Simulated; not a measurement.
# N on a two-dimensional sheet of SnO of the puckered type: a line through an energy map

Aim: follow the energy of N on a two-dimensional sheet of SnO of the puckered type (4 atoms of substrate and one adsorbate in a 1 × 1 cell) along one coordinate, height of N5 above the plane of Sn1, with the other held at position of N5 along the diagonal of the surface cell, from above Sn1 = 2.59 Å.

Computed with an electronic-structure code (DFT PBE+D3(BJ), scalar-relativistic, plane waves, PAW, unless a step's input says otherwise).

18 further runs of the same task are left out: 1 that didn't finish, 17 set aside as unsound or not needed.

## (1) The starting structure

The structure is monoclinic, space group Pm (No. 6). Conventional cell: a = 3.936 Å, b = 3.377 Å, c = 19.664 Å, α = 90.00°, β = 90.00°, γ = 90.00°. Sn (site symmetry m) is surrounded by 3 O at 2.14 to 2.17 Å. O (site symmetry m) is surrounded by 1 N at 1.04 Å. Around O (site symmetry m) lie 3 Sn at 2.14 to 2.17 Å. Around N (site symmetry m) lie 1 O at 1.04 Å.

Structure file:

```
Sn O N
1.0
     3.93597    0.00000    0.00000
     0.00000    3.37684    0.00000
     0.00000    0.00000   19.66402
Sn O N
2 2 1
Direct
  0.12879 0.25000 0.33889
  0.62879 0.75000 0.20342
  0.43121 0.75000 0.30502
  0.93121 0.25000 0.23729
  0.62879 0.75000 0.34042
```

This is the geometry of the first run shown, built on a cell relaxed beforehand with the same method.

## (2) What is varied

Atoms count from 1 in the order of the input.

N is moved along a line over the surface and along the normal, above a rigid substrate.

First coordinate, position of N5 along the diagonal of the surface cell, from above Sn1: 8 values from 0.00 to 4.54 Å, periodic. Second coordinate, height of N5 above the plane of Sn1: 8 values from 0.03 to 3.85 Å.

Nothing else is relaxed. Points are written as (first, second).

## (3) The run at (2.59 Å, 0.03 Å)

The cell repeats along c, and a dipole correction in the vacuum removes the field between the copies.

The input, input.yaml:

```yaml
crystal:
  lattice:
    - [3.935969795, 0.0, 0.0]
    - [0.0, 3.3768435155, 0.0]
    - [0.0, 0.0, 19.664022116]
  atoms:
    - { symbol: Sn, position: [0.1287884791, 0.25, 0.3388941528] }
    - { symbol: Sn, position: [0.6287884791, 0.75, 0.2034171837] }
    - { symbol: O, position: [0.4312115209, 0.75, 0.3050244387] }
    - { symbol: O, position: [0.9312115209, 0.25, 0.2372868979] }
    - { symbol: "N", position: [0.6287884791, 0.75, 0.3404197817], spin: 3.0 }
basis:
  ecutwfc: 420
kpoints:
  mp_grid: { grid: [7, 8, 1] }
hamiltonian:
  xc: pbe
  pseudopotentials: { kind: paw, paw: { folder: soft_1 } }
  dispersion: d3bj
scf:
  occupations: { method: gaussian, width: 0.05 }
output:
  forces: true
  eigenvalues: true
  populations: true
magnetization:
  spin_polarized: true
efield:
  axis: 3
  dipole_correction: true
  ramp_width: 0.04
```

Launch:

```bash
> dft run input.yaml --threads 1 --pin off --max-ram 3072MiB --backend cpu --events-out ev --progress --plain --runs-dir out
```

The program printed (excerpt; [...] marks lines left out):

```text
Warning: RAYON_NUM_THREADS=1 ignored (pool sized by the plan → 1); use --threads N
[...]
Pseudopotentials: kind: paw
Pseudopotential: Sn, paw, valence charge 14, recommended cutoff 420 eV (normal), <dir>
Pseudopotential: O, paw, valence charge 6, recommended cutoff 420 eV (normal), <dir>
Pseudopotential: N, paw, valence charge 5, recommended cutoff 420 eV (normal), <dir>
Functional definition: PBE
[...]
Crystal: 5 atoms, lattice volume = 261.358 Å³
Basis set: ecut = 420 eV, 5139 PW (Γ), exchange–correlation on 54×48×270 points (8 copies of the dense FFT grid, shifted against one another)
Bands: 29, of which v1, the nominal top of the filled ones, is band 23 counted from 1 (22 counted from 0)
Symmetry: 2 space group operations
[...]
Work function:   Φ+ = 4.5706 eV   Φ− = 3.4060 eV
Levels:          The Fermi level and band energies are counted from a zero that moves with the ramp; work functions are not
[...]
--- Forces (eV/Å), atoms counted from 1 ---
  atom   1  Sn    -4.33942708     0.00000000     3.10512250
  atom   2  Sn     0.53635530     0.00000000    -3.00704032
  atom   3  O    -19.51014300     0.00000000   -20.56630677
  atom   4  O     -0.22149650     0.00000000    -0.29367459
  atom   5  N     23.53472012     0.00000000    20.76188353
[...]
--- Band table (eV; the first three rows and the last of 40) ---
[...]
--- Löwdin populations: 5 sites ---
  site symbol       q [e]    m [muB]
     0     Sn     13.2697     0.0481
     1     Sn     13.2672     0.0108
     2      O      6.1842     0.1288
     3      O      6.7952     0.0026
     4      N      5.2219     0.4661
  spilling = 0.005820 (of n_electrons = 45.000000)
```

Run time: 55 s. Hardware: 1 thread of Arm Neoverse V2, shared host; peak memory 0.53 GiB.

Read from this run: work function 4.57 eV (top face), 3.41 eV (bottom face); dipole along +c -0.086 e·Å per cell.

## (4) Grid point (2.59 Å, 0.59 Å)

input.yaml, as its differences from that of step 3:

```diff
@@ -10,3 +10,3 @@
     - { symbol: O, position: [0.9312115209, 0.25, 0.2372868979] }
-    - { symbol: "N", position: [0.6287884791, 0.75, 0.3404197817], spin: 3.0 }
+    - { symbol: "N", position: [0.6287884791, 0.75, 0.3688981874], spin: 3.0 }
 basis:
```

Launch:

```bash
> dft run input.yaml --threads 1 --pin off --max-ram 3072MiB --backend cpu --events-out ev --progress --plain --runs-dir out
```

The program printed:

```text
Warning: RAYON_NUM_THREADS=1 ignored (pool sized by the plan → 1); use --threads N
Engine: dft, aarch64-unknown-linux-gnu
Pseudopotentials: kind: paw
Pseudopotential: Sn, paw, valence charge 14, recommended cutoff 420 eV (normal), <dir>
Pseudopotential: O, paw, valence charge 6, recommended cutoff 420 eV (normal), <dir>
Pseudopotential: N, paw, valence charge 5, recommended cutoff 420 eV (normal), <dir>
Functional definition: PBE
  parameter kappa = 0.804
  parameter beta = 0.06672455060314922
  exchange = pbe_x(kappa = kappa, mu = beta*pi^2/3)
  correlation = pbe_c(beta = beta)
Crystal: 5 atoms, lattice volume = 261.358 Å³
Basis set: ecut = 420 eV, 5139 PW (Γ), exchange–correlation on 54×48×270 points (8 copies of the dense FFT grid, shifted against one another)
Bands: 29, of which v1, the nominal top of the filled ones, is band 23 counted from 1 (22 counted from 0)
Symmetry: 2 space group operations
k-points: 20 of 56 (time reversal used)
Non-local potential: Sn, projectors of the file, l = 0: 2, l = 1: 2, l = 2: 2, l = 3: 1
Non-local potential: O, projectors of the file, l = 0: 2, l = 1: 2, l = 2: 1
Non-local potential: N, projectors of the file, l = 0: 2, l = 1: 2, l = 2: 1
PAW form: soft (Blöchl's): semilocal exchange-correlation on the pseudo side does not see the compensation charge
PAW one-centre angular grid: Sn, 590 points (default); XC on 64 Gauss nodes
PAW one-centre angular grid: O, 110 points (default); XC on 64 Gauss nodes
PAW one-centre angular grid: N, 110 points (default); XC on 64 Gauss nodes
Initial density: superposition of atomic densities (neutral atoms: chi_scale 0, normalization atom)
Starting moments: Σ|m| = 3 μB on 1 of 5 sites
Initial wavefunctions: pseudopotential atomic-orbital guess
Functional: x = pbe(κ = 0.804, μ = 0.2195149727645171), c = pbe(β = 0.06672455060314922)
SCF iter   1: F=—  HF=-13565.203242 eV  |F-HF|=—  |Δ(HF+E_count)|=         —  Δρ=4.83e-2 (↑3.99e-2 ↓4.83e-2)  dr2=1.30e1  dr2_m=1.87e0  M=1.000 μB ∫|m|=1.307 μB  β_m=0.30  ethr=3.10e-3  p=0.000 e·Å  D=8.80e-7 V/Å  ΔV_dip=-0.00 eV  dr2_dipole=2.84e-1  V_vac-E_F(+/−)=5.88/5.88 eV  ⟨swp⟩=7.9  Hψ=6062  notcnv=0
efield: sawtooth ramp at fractional position 0.7662 (placed from the atoms, in the widest stretch of the axis that holds none; the zero of the levels goes with the place), width 0.0400; the density the first Hamiltonian is built on has a dipole p = 0.000 e·Å; the dipole correction subtracts the counter field D = 8.80e-7 V/Å, which shifts the + side's vacuum level by -0.00 eV against the − side's; the planar-averaged density in the ramp window peaks in size at 1.7e-6 e/Å³
preconditioner: auto → Resta (q_TF=auto, 2.035 Å⁻¹)  ε∞=1.7  [insulator: Δε(μ)=0.236 eV  Ē_g=17.988 eV  σ=0.050 eV  W_gap=1.00  n_scr=36 (ndim 8)  ℏωp=15.4 eV  f_vac=0.645  D(μ)=0.00/eV (n_scr^D=0)  ε∞_Penn≈1.7  vacuum switching on, ρ_ref=2.3e-2 e/Å³]
spin=Collinear: Resta preconditioning applied to the charge; magnetization (m = ρ↑ − ρ↓) channel mixes plain (no charge-response kernel on spin).
SCF iter   2: F=—  HF=-13562.836157 eV  |F-HF|=—  |Δ(HF+E_count)|=    2.37e0  Δρ=2.38e-2 (↑2.31e-2 ↓2.38e-2)  dr2=9.60e-1  dr2_m=1.00e0  M=1.000 μB ∫|m|=1.270 μB  β_m=0.30  ethr=3.10e-3  p=-0.170 e·Å  D=-1.18e-1 V/Å  ΔV_dip=2.32 eV  dr2_dipole=8.89e-3  V_vac-E_F(+/−)=5.62/3.30 eV  ⟨swp⟩=3.1  Hψ=2853  notcnv=0  defer=72  κ⁻¹=1.0e0(r=1)
preconditioner: auto → LDOS  [metal: Δε(μ)=0.021 eV  Ē_g=17.674 eV  σ=0.050 eV  W_gap=0.23  n_scr=36 (ndim 8)  ℏωp=15.4 eV  f_vac=0.651  D(μ)=1.99/eV (n_scr^D=6)]
spin=Collinear: LDOS preconditioning applied to the charge; magnetization (m = ρ↑ − ρ↓) channel mixes plain (no charge-response kernel on spin).
SCF iter   3: F=—  HF=-13563.032547 eV  |F-HF|=—  |Δ(HF+E_count)|=   1.96e-1  Δρ=1.81e-2 (↑1.68e-2 ↓1.81e-2)  dr2=3.95e-1  dr2_m=5.90e-1  M=1.000 μB ∫|m|=1.191 μB  β_m=0.30  ethr=2.13e-3  p=-0.173 e·Å  D=-1.20e-1 V/Å  ΔV_dip=2.35 eV  dr2_dipole=4.12e-3  V_vac-E_F(+/−)=5.56/3.21 eV  ⟨swp⟩=2.1  Hψ=1669  notcnv=0  defer=72  κ⁻¹=1.3e-2(r=2)
SCF iter   4: F=—  HF=-13563.167867 eV  |F-HF|=—  |Δ(HF+E_count)|=   1.35e-1  Δρ=1.28e-2 (↑1.14e-2 ↓1.28e-2)  dr2=5.92e-2  dr2_m=3.36e-1  M=1.000 μB ∫|m|=1.146 μB  β_m=0.30  ethr=8.78e-4  p=-0.156 e·Å  D=-1.08e-1 V/Å  ΔV_dip=2.12 eV  dr2_dipole=6.54e-6  V_vac-E_F(+/−)=5.38/3.26 eV  ⟨swp⟩=2.6  Hψ=1716  notcnv=0  defer=72  κ⁻¹=1.2e-3(r=3)
SCF iter   5: F=—  HF=-13563.277685 eV  |F-HF|=—  |Δ(HF+E_count)|=   1.10e-1  Δρ=9.63e-3 (↑8.59e-3 ↓9.63e-3)  dr2=1.62e-2  dr2_m=1.97e-1  M=1.000 μB ∫|m|=1.115 μB  β_m=0.30  ethr=1.31e-4  p=-0.145 e·Å  D=-1.00e-1 V/Å  ΔV_dip=1.97 eV  dr2_dipole=7.23e-4  V_vac-E_F(+/−)=5.32/3.35 eV  ⟨swp⟩=2.4  Hψ=1641  notcnv=0  defer=72  κ⁻¹=3.8e-4(r=4)
SCF iter   6: F=—  HF=-13563.340456 eV  |F-HF|=—  |Δ(HF+E_count)|=   6.28e-2  Δρ=7.46e-3 (↑6.64e-3 ↓7.46e-3)  dr2=9.58e-3  dr2_m=1.18e-1  M=1.000 μB ∫|m|=1.093 μB  β_m=1.20  ethr=3.60e-5  p=-0.143 e·Å  D=-9.92e-2 V/Å  ΔV_dip=1.95 eV  dr2_dipole=6.80e-4  V_vac-E_F(+/−)=5.34/3.39 eV  ⟨swp⟩=2.2  Hψ=1788  notcnv=0  defer=70
Mixer restart at iter 6: flushing history
spin-set hold released at iteration 6 (site moments contracting): the magnetisation degrees of freedom join the quasi-Newton model from the next iteration; the mixer history was flushed
SCF iter   7: F=—  HF=-13563.419873 eV  |F-HF|=—  |Δ(HF+E_count)|=   7.94e-2  Δρ=2.29e-3 (↑1.12e-3 ↓2.29e-3)  dr2=1.97e-2  dr2_m=5.40e-3  M=0.930 μB ∫|m|=0.984 μB  β_m=0.34  ethr=2.13e-5  p=-0.144 e·Å  D=-9.94e-2 V/Å  ΔV_dip=1.96 eV  dr2_dipole=9.04e-4  V_vac-E_F(+/−)=5.40/3.45 eV  ⟨swp⟩=3.0  Hψ=2681  notcnv=0  defer=73
density mixer auto → msr1: a metal under ldos (density of states about μ 0.51 of a free-electron gas's, 36 screened modes)
SCF iter   8: F=—  HF=-13563.429296 eV  |F-HF|=—  |Δ(HF+E_count)|=   9.42e-3  Δρ=1.45e-3 (↑8.42e-4 ↓1.45e-3)  dr2=1.14e-2  dr2_m=1.90e-3  M=0.929 μB ∫|m|=0.973 μB  β_m=0.67  ethr=2.13e-5  p=-0.144 e·Å  D=-1.00e-1 V/Å  ΔV_dip=1.97 eV  dr2_dipole=4.13e-4  V_vac-E_F(+/−)=5.37/3.41 eV  ⟨swp⟩=2.1  Hψ=1530  notcnv=0  defer=72
SCF iter   9: F=—  HF=-13563.439881 eV  |F-HF|=—  |Δ(HF+E_count)|=   1.06e-2  Δρ=4.15e-4 (↑2.16e-4 ↓4.15e-4)  dr2=7.41e-4  dr2_m=1.51e-4  M=0.928 μB ∫|m|=0.959 μB  β_m=0.78  ethr=2.13e-5  p=-0.145 e·Å  D=-1.01e-1 V/Å  ΔV_dip=1.98 eV  dr2_dipole=5.59e-6  V_vac-E_F(+/−)=5.33/3.35 eV  ⟨swp⟩=2.1  Hψ=1775  notcnv=0  defer=71
SCF iter  10: F=—  HF=-13563.440194 eV  |F-HF|=—  |Δ(HF+E_count)|=   3.14e-4  Δρ=1.22e-4 (↑1.04e-4 ↓1.22e-4)  dr2=9.63e-5  dr2_m=6.89e-6  M=0.927 μB ∫|m|=0.956 μB  β_m=0.73  ethr=1.65e-6  p=-0.145 e·Å  D=-1.00e-1 V/Å  ΔV_dip=1.97 eV  dr2_dipole=1.74e-6  V_vac-E_F(+/−)=5.32/3.35 eV  ⟨swp⟩=2.3  Hψ=1736  notcnv=0  defer=70
SCF iter  11: F=—  HF=-13563.440301 eV  |F-HF|=—  |Δ(HF+E_count)|=   1.06e-4  Δρ=5.66e-5 (↑5.66e-5 ↓5.21e-5)  dr2=1.81e-5  dr2_m=2.56e-6  M=0.927 μB ∫|m|=0.956 μB  β_m=0.67  ethr=2.14e-7  p=-0.145 e·Å  D=-1.00e-1 V/Å  ΔV_dip=1.97 eV  dr2_dipole=4.05e-7  V_vac-E_F(+/−)=5.32/3.34 eV  ⟨swp⟩=2.0  Hψ=1633  notcnv=0  defer=70
SCF iter  12: F=—  HF=-13563.440306 eV  |F-HF|=—  |Δ(HF+E_count)|=   5.60e-6  Δρ=2.13e-5 (↑1.90e-5 ↓2.13e-5)  dr2=5.57e-7  dr2_m=8.45e-7  M=0.927 μB ∫|m|=0.956 μB  β_m=0.80  ethr=4.02e-8  p=-0.145 e·Å  D=-1.00e-1 V/Å  ΔV_dip=1.97 eV  dr2_dipole=1.56e-8  V_vac-E_F(+/−)=5.32/3.34 eV  ⟨swp⟩=2.0  Hψ=1520  notcnv=0  defer=71
SCF iter  13: F=—  HF=-13563.440308 eV  |F-HF|=—  |Δ(HF+E_count)|=   2.27e-6  Δρ=1.06e-5 (↑8.36e-6 ↓1.06e-5)  dr2=2.18e-7  dr2_m=1.62e-7  M=0.927 μB ∫|m|=0.956 μB  β_m=0.85  ethr=1.24e-9  p=-0.145 e·Å  D=-1.00e-1 V/Å  ΔV_dip=1.97 eV  dr2_dipole=6.17e-9  V_vac-E_F(+/−)=5.32/3.34 eV  ⟨swp⟩=2.9  Hψ=2199  notcnv=0  defer=71
SCF iter  14: F=—  HF=-13563.440309 eV  |F-HF|=—  |Δ(HF+E_count)|=   2.12e-7  Δρ=3.26e-6 (↑3.26e-6 ↓3.00e-6)  dr2=5.02e-8  dr2_m=1.76e-8  M=0.927 μB ∫|m|=0.956 μB  β_m=0.85  ethr=2.22e-10  p=-0.145 e·Å  D=-1.00e-1 V/Å  ΔV_dip=1.97 eV  dr2_dipole=7.59e-9  V_vac-E_F(+/−)=5.32/3.34 eV  ⟨swp⟩=15.6  Hψ=6740  notcnv=0
SCF iter  15: F=—  HF=-13563.440309 eV  |F-HF|=—  |Δ(HF+E_count)|=   3.07e-8  Δρ=1.35e-6 (↑1.35e-6 ↓1.35e-6)  dr2=9.44e-9  dr2_m=2.64e-9  M=0.927 μB ∫|m|=0.956 μB  β_m=0.84  ethr=1.11e-10  p=-0.145 e·Å  D=-1.00e-1 V/Å  ΔV_dip=1.97 eV  dr2_dipole=2.29e-10  V_vac-E_F(+/−)=5.32/3.34 eV  ⟨swp⟩=5.6  Hψ=4232  notcnv=0
SCF iter  16: F=-13563.440309 eV  HF=-13563.440309 eV  |F-HF|=6.29e-9  |Δ(HF+E_count)|=   3.25e-8  Δρ=4.94e-7 (↑4.94e-7 ↓4.75e-7)  dr2=1.90e-9  dr2_m=2.50e-10  M=0.927 μB ∫|m|=0.956 μB  ethr=2.10e-11  p=-0.145 e·Å  D=-1.00e-1 V/Å  ΔV_dip=1.97 eV  dr2_dipole=3.80e-12  V_vac-E_F(+/−)=5.32/3.34 eV  ⟨swp⟩=5.8  Hψ=3968  notcnv=0
SCF 1 converged in 16 iterations: F = -13563.440309 eV  dr2 = 1.90e-9
SCF converged after 16 iterations
Magnetization: 0.9274 μB (22.9637 up, 22.0363 down)
Absolute magnetization: 0.9528 μB (∫|ρ↑−ρ↓|, with the PAW one-centre terms)
Spin contamination: 0.0108 ħ² per cell (⟨S²⟩ above its minimum at these occupations)
Per-site moments (μB) at R_I (Å): [(0.05743754344046351, 0.8844045710257744), (0.004044938428148601, 0.8844045717816779), (0.06199611678744167, 0.60937343639478), (0.012911854729069189, 0.8844045710257744), (0.37420996565031983, 0.60937343639478)]
Free energy (F): -13563.440309 eV
Harris-Foulkes:  -13563.440309 eV  (|F-HF|=6.29e-9)
Internal energy: -13563.438684 eV  (E = F + TS)
E sigma→0 (E₀):  -13563.439496 eV
Entropy (-TS):   -0.001625 eV (-0.325 meV/atom)
Fermi energy:    -0.092237 eV
Dipole field:    D = -0.100322 V/Å  (p = -0.144900 e·Å, saw-weighted, corrected)
Work function:   Φ+ = 5.3157 eV   Φ− = 3.3431 eV
Levels:          The Fermi level and band energies are counted from a zero that moves with the ramp; work functions are not
--- Per-component energies (eV) ---
  E_band       = -642.917054
  E_kinetic    = 795.038138
  E_local      = -29212.847130  (includes V_loc(G=0)·N_el)
  E_nonlocal   = 432.703976
  E_hartree    = 14254.020506
  E_xc         = -452.188984
  E_vxc        = -415.236714  (∫ρ·V_xc dr)
  E_paw        = -9189.828344  (= ΣΔE_a)
  E_vpaw       = -750.268670  (= ΣTr[D̂ρ^β])
  E_aug_tail   = 0.002848  (compensation charges beyond the density's cutoff)
  E_efield     = 0.007268  (sawtooth field / dipole correction)
  E_vefield    = -0.353137  (∫n·V_field dr)
  E_ewald      = 9810.394229
  E_disp       = -0.741191  (pairwise vdW)
  E_smearing   = -0.001625  (= −TS)
  E_closure    = -0.000000  (closes the sum)
  Σ components = -13563.440309   (vs F -13563.440309, Δ=0.00e0)
--- Forces (eV/Å), atoms counted from 1 ---
  atom   1  Sn    -2.13402073     0.00000000     2.94492351
  atom   2  Sn     0.37948337     0.00000000    -0.74241571
  atom   3  O      0.64322661     0.00000000    -1.64717435
  atom   4  O     -0.01507078     0.00000000    -0.51348346
  atom   5  N      1.12640893     0.00000000    -0.04182147
  max |Σ_I F_I| component: 2.85e-5 eV/Å
--- Band table (eV; the first three rows and the last of 40) ---
  k-point 0 ↑: bands = ["-23.2596", "-22.3706", "-22.2200", "-22.1600", "-22.1373", "-22.1359", "-21.6292", "-21.6010", "-21.5693", "-21.5072", "-21.4960", "-19.1073", "-13.6678", "-8.9676", "-7.7537", "-6.8593", "-6.7464", "-4.5760", "-4.5553", "-4.1128", "-2.6328", "-1.2769", "-0.8808", "1.1316", "2.9187", "2.9888", "3.7091", "4.7927", "5.1781"]
  k-point 1 ↑: bands = ["-23.2580", "-22.3721", "-22.2421", "-22.1705", "-22.1536", "-22.1169", "-21.6582", "-21.6179", "-21.5138", "-21.5059", "-21.4187", "-19.0619", "-13.6313", "-9.0385", "-7.8802", "-6.9521", "-6.6590", "-5.0728", "-4.3110", "-3.8111", "-2.6652", "-1.4826", "-0.7472", "1.3390", "3.1441", "3.2366", "3.9139", "4.9040", "4.9478"]
  k-point 2 ↑: bands = ["-23.2576", "-22.4232", "-22.2494", "-22.1984", "-22.1411", "-22.1047", "-21.6586", "-21.5881", "-21.5288", "-21.5049", "-21.2226", "-18.9540", "-13.5459", "-9.2663", "-8.2511", "-6.9964", "-6.4330", "-5.5114", "-4.2118", "-3.2332", "-2.8251", "-1.8883", "-0.3902", "1.7501", "2.8362", "3.8873", "4.0721", "4.2632", "4.9421"]
  k-point 19 ↓: bands = ["-23.2260", "-22.5584", "-22.2240", "-22.2116", "-22.1333", "-22.0657", "-21.5757", "-21.5115", "-21.4669", "-21.4468", "-20.6009", "-18.6541", "-12.8957", "-9.1059", "-9.0872", "-6.5086", "-6.2077", "-5.9190", "-4.7561", "-2.8998", "-2.6349", "-0.7445", "-0.4426", "1.8758", "2.0375", "3.9225", "5.2380", "5.3868", "5.9271"]
--- Löwdin populations: 5 sites ---
  site symbol       q [e]    m [muB]
     0     Sn     12.9946     0.1383
     1     Sn     13.1896     0.0413
     2      O      6.4623     0.0748
     3      O      6.7905     0.0122
     4      N      5.3906     0.6547
  spilling = 0.003831 (of n_electrons = 45.000000)
```

Wall time 52 s (1 thread of Arm Neoverse V2, shared host); peak memory 0.53 GiB.

Read from this run: work function 5.32 eV (top face), 3.34 eV (bottom face); dipole along +c -0.145 e·Å per cell.

(Part 1 of 3 ends here.)
